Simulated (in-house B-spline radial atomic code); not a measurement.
**Bi⁶⁵⁺: excited configurations in jj coupling**

Aim: the energies of several excited configurations of Bi⁶⁵⁺ above a reference configuration, each from its own self-consistent run.

The numbers are computed with in-house B-spline radial atomic code version 1 (Dirac-Hartree-Fock, average of configuration, Fermi nucleus, basis-set limit), except any that are marked as measured or tabulated.

## Step 1: Starting point

| Item | Value |
| --- | --- |
| element | bismuth (Z = 83) |
| charge | +65 |
| electrons | 18 |
| configuration | 1s2 2s2 2p6 3s2 3p6 |
| Hamiltonian | Dirac-Coulomb |
| nucleus | Fermi, rms radius 5.521 fm |

The run's settings:

```ini
Z = 83
electrons = 18.0
configuration = 1s2 2s2 2p6 3s2 3p6
hamiltonian = dirac
method = hf
spin_polarised = False
nucleus = fermi
rms_radius = 5.5211
mass_number = 209
atomic_mass = 208.980398599
speed_of_light = 137.035999084
```

The reference is known from an earlier run: -16817.183135 hartree in all. Up to eight levels, counted from the top:

```tsv
orbital	occupation	energy (eV)	<r> (bohr)
1s1/2	2	-96376.5	0.01579
2s1/2	2	-21598.8	0.06514
2p1/2	2	-20964.8	0.05341
2p3/2	4	-18602.1	0.06213
3s1/2	2	-8468.84	0.1606
3p1/2	2	-8209.67	0.1507
3p3/2	4	-7592.90	0.1640
```

## Step 2: Configuration 1s2 2s2 2p-2 2p+3 3s2 3p6 7d+1

In configurations, a minus sign after the shell means j = l − 1/2 and a plus sign j = l + 1/2; the count of electrons follows.

The settings differ from step 1 so:

```diff
@@ -2,3 +2,3 @@
 electrons = 18.0
-configuration = 1s2 2s2 2p6 3s2 3p6
+configuration = 1s2 2s2 2p-2 2p+3 3s2 3p6 7d+1
 hamiltonian = dirac
```

The program writes no log. Results of the run, from its result record (rounded, main fields):

```text
status: converged
iterations: 7
energy [hartree]: {"total": -16179.9206169, "kinetic": 19655.5310033, "nuclear": -37200.7759269, "coulomb": 1547.63148554, "exact_exchange": -182.307178853}
breit [hartree]: {"gaunt": 22.96136, "retardation": -2.123001, "frequency_dependence": -0.4641694}
qed [hartree]: {"self_energy": 21.77601, "uehling": -4.744459, "wichmann_kroll": 0.2219208}
recoil [hartree]: 0.03032681
total_with_corrections [hartree]: -16142.2626294
orbitals [hartree, bohr; first row names the columns]:
  - ["name", "occ", "eps", "<r>"]
  - ["1s1/2", 2.0, -3558.5579, 0.015785]
  - ["2s1/2", 2.0, -804.57511, 0.06491]
  - ["2p1/2", 2.0, -783.39151, 0.053144]
  - ["2p3/2", 3.0, -695.79248, 0.062043]
  - ["3s1/2", 2.0, -316.92879, 0.15937]
  - ["3p1/2", 2.0, -307.92127, 0.14928]
  - ["3p3/2", 4.0, -284.61331, 0.16233]
  - ["7d5/2", 1.0, -46.016403, 1.0296]
sum_r [bohr^k]: {"-1": 448.2667, "1": 2.750063, "2": 1.456641}
energy_minus_base [hartree]: 637.262518
energy_minus_base_with_corrections [hartree]: 635.826565
```

Run time: 0.3 s. Hardware: 1 thread, shared host.

energy_minus_base is the energy less that of the reference run.

## Step 3: Configuration 1s2 2s2 2p6 3s2 3p-2 3p+3 7g+1

The settings differ from step 2 so:

```diff
@@ -2,3 +2,3 @@
 electrons = 18.0
-configuration = 1s2 2s2 2p-2 2p+3 3s2 3p6 7d+1
+configuration = 1s2 2s2 2p6 3s2 3p-2 3p+3 7g+1
 hamiltonian = dirac
```

Result record:

```text
status: converged
iterations: 7
energy [hartree]: {"total": -16582.8868063, "kinetic": 20059.7872169, "nuclear": -38087.1643303, "coulomb": 1639.31276866, "exact_exchange": -194.822461637}
breit [hartree]: {"gaunt": 24.20038, "retardation": -2.282178, "frequency_dependence": -0.5512365}
qed [hartree]: {"self_energy": 21.85454, "uehling": -4.738377, "wichmann_kroll": 0.2216916}
recoil [hartree]: 0.03060243
total_with_corrections [hartree]: -16544.1513845
orbitals [hartree, bohr; first row names the columns]:
  - ["name", "occ", "eps", "<r>"]
  - ["1s1/2", 2.0, -3548.375, 0.01579]
  - ["2s1/2", 2.0, -799.24224, 0.065092]
  - ["2p1/2", 2.0, -776.24427, 0.053356]
  - ["2p3/2", 4.0, -689.06607, 0.062126]
  - ["3s1/2", 2.0, -314.7473, 0.16009]
  - ["3p1/2", 2.0, -305.71389, 0.15013]
  - ["3p3/2", 3.0, -282.92964, 0.1633]
  - ["7g9/2", 1.0, -44.697881, 0.95434]
sum_r [bohr^k]: {"-1": 458.946, "1": 2.581662, "2": 1.271176}
energy_minus_base [hartree]: 234.296329
energy_minus_base_with_corrections [hartree]: 233.937809
```

It took 0.3 s on 1 thread, shared host.

## Step 4: Configuration 1s2 2s2 2p6 3s2 3p-2 3p+3 4d+1

The settings differ from step 3 so:

```diff
@@ -2,3 +2,3 @@
 electrons = 18.0
-configuration = 1s2 2s2 2p6 3s2 3p-2 3p+3 7g+1
+configuration = 1s2 2s2 2p6 3s2 3p-2 3p+3 4d+1
 hamiltonian = dirac
```

Result record:

```text
status: converged
iterations: 7
energy [hartree]: {"total": -16682.0495601, "kinetic": 20160.1416385, "nuclear": -38331.0700857, "coulomb": 1684.37184355, "exact_exchange": -195.492956386}
breit [hartree]: {"gaunt": 24.27204, "retardation": -2.30262, "frequency_dependence": -0.5518282}
qed [hartree]: {"self_energy": 21.85465, "uehling": -4.737596, "wichmann_kroll": 0.2216552}
recoil [hartree]: 0.03060764
total_with_corrections [hartree]: -16643.262655
orbitals [hartree, bohr; first row names the columns]:
  - ["name", "occ", "eps", "<r>"]
  - ["1s1/2", 2.0, -3545.4141, 0.01579]
  - ["2s1/2", 2.0, -796.44011, 0.065108]
  - ["2p1/2", 2.0, -773.35875, 0.053369]
  - ["2p3/2", 4.0, -686.27774, 0.062147]
  - ["3s1/2", 2.0, -312.47624, 0.16028]
  - ["3p1/2", 2.0, -303.38404, 0.15032]
  - ["3p3/2", 3.0, -280.68236, 0.16356]
  - ["4d5/2", 1.0, -143.86623, 0.29833]
sum_r [bohr^k]: {"-1": 461.8846, "1": 1.927351, "2": 0.3431586}
energy_minus_base [hartree]: 135.133575
energy_minus_base_with_corrections [hartree]: 134.826539
```

It took 0.26 s on 1 thread, shared host.

## Step 5: Configuration 1s2 2s2 2p-1 2p+4 3s2 3p6 6d-1

The settings differ from step 4 so:

```diff
@@ -2,3 +2,3 @@
 electrons = 18.0
-configuration = 1s2 2s2 2p6 3s2 3p-2 3p+3 4d+1
+configuration = 1s2 2s2 2p-1 2p+4 3s2 3p6 6d-1
 hamiltonian = dirac
```

Result record:

```text
status: converged
iterations: 7
energy [hartree]: {"total": -16110.7204907, "kinetic": 19362.8925845, "nuclear": -36832.2120469, "coulomb": 1538.3781039, "exact_exchange": -179.779132147}
breit [hartree]: {"gaunt": 22.07145, "retardation": -2.129016, "frequency_dependence": -0.5906858}
qed [hartree]: {"self_energy": 21.82872, "uehling": -4.713499, "wichmann_kroll": 0.2202375}
recoil [hartree]: 0.03088529
total_with_corrections [hartree]: -16074.0023991
orbitals [hartree, bohr; first row names the columns]:
  - ["name", "occ", "eps", "<r>"]
  - ["1s1/2", 2.0, -3561.7174, 0.015779]
  - ["2s1/2", 2.0, -805.01156, 0.064864]
  - ["2p1/2", 1.0, -784.88392, 0.053309]
  - ["2p3/2", 4.0, -696.06187, 0.061734]
  - ["3s1/2", 2.0, -316.65729, 0.1593]
  - ["3p1/2", 2.0, -307.32517, 0.14917]
  - ["3p3/2", 4.0, -284.50379, 0.16238]
  - ["6d3/2", 1.0, -63.552219, 0.73278]
sum_r [bohr^k]: {"-1": 443.8259, "1": 2.460786, "2": 0.8716134}
energy_minus_base [hartree]: 706.462644
energy_minus_base_with_corrections [hartree]: 704.086795
```

Wall time 0.29 s (1 thread, shared host).

## Step 6: 1s2 2s2 2p6 3s2 3p-1 3p+4 6g+1

The settings differ from step 5 so:

```diff
@@ -2,3 +2,3 @@
 electrons = 18.0
-configuration = 1s2 2s2 2p-1 2p+4 3s2 3p6 6d-1
+configuration = 1s2 2s2 2p6 3s2 3p-1 3p+4 6g+1
 hamiltonian = dirac
```

Result record:

```text
status: converged
iterations: 7
energy [hartree]: {"total": -16576.3750962, "kinetic": 19994.4668343, "nuclear": -38016.2654815, "coulomb": 1639.59942093, "exact_exchange": -194.175869922}
breit [hartree]: {"gaunt": 23.98635, "retardation": -2.284425, "frequency_dependence": -0.5897916}
qed [hartree]: {"self_energy": 21.86429, "uehling": -4.729013, "wichmann_kroll": 0.2211891}
recoil [hartree]: 0.0308352
total_with_corrections [hartree]: -16537.8756574
orbitals [hartree, bohr; first row names the columns]:
  - ["name", "occ", "eps", "<r>"]
  - ["1s1/2", 2.0, -3548.8976, 0.015789]
  - ["2s1/2", 2.0, -799.25244, 0.065075]
  - ["2p1/2", 2.0, -775.91611, 0.053408]
  - ["2p3/2", 4.0, -689.23791, 0.06205]
  - ["3s1/2", 2.0, -314.48861, 0.16006]
  - ["3p1/2", 1.0, -305.76118, 0.14998]
  - ["3p3/2", 4.0, -282.57223, 0.16329]
  - ["6g9/2", 1.0, -60.840382, 0.66054]
sum_r [bohr^k]: {"-1": 458.0917, "1": 2.300556, "2": 0.7366409}
energy_minus_base [hartree]: 240.808039
energy_minus_base_with_corrections [hartree]: 240.213537
```

Run time: 0.29 s. Hardware: 1 thread, shared host.

## Step 7: The excitation energies

| net move | configuration | energy above the reference (eV) | with Breit, QED, recoil (eV) | largest <r> (bohr) |
| --- | --- | --- | --- | --- |
| 3p3/2 → 4d5/2 | 1s2 2s2 2p6 3s2 3p-2 3p+3 4d+1 | 3677.17 | 3668.82 | 0.298 |
| 3p3/2 → 7g9/2 | 1s2 2s2 2p6 3s2 3p-2 3p+3 7g+1 | 6375.53 | 6365.77 | 0.954 |
| 3p1/2 → 6g9/2 | 1s2 2s2 2p6 3s2 3p-1 3p+4 6g+1 | 6552.72 | 6536.54 | 0.661 |
| 2p3/2 → 7d5/2 | 1s2 2s2 2p-2 2p+3 3s2 3p6 7d+1 | 17340.8 | 17301.7 | 1.03 |
| 2p1/2 → 6d3/2 | 1s2 2s2 2p-1 2p+4 3s2 3p6 6d-1 | 19223.8 | 19159.2 | 0.733 |

**Reading.** The lowest of them is 3p3/2 → 4d5/2 at 3677.17 eV and the highest 2p1/2 → 6d3/2 at 19223.8 eV. 2 of them lie more than 2 % above the ionisation threshold that Koopmans' theorem gives (7592.90 eV), where such states can decay by emitting an electron. These are averages over configurations, without correlation, not spectroscopic levels.
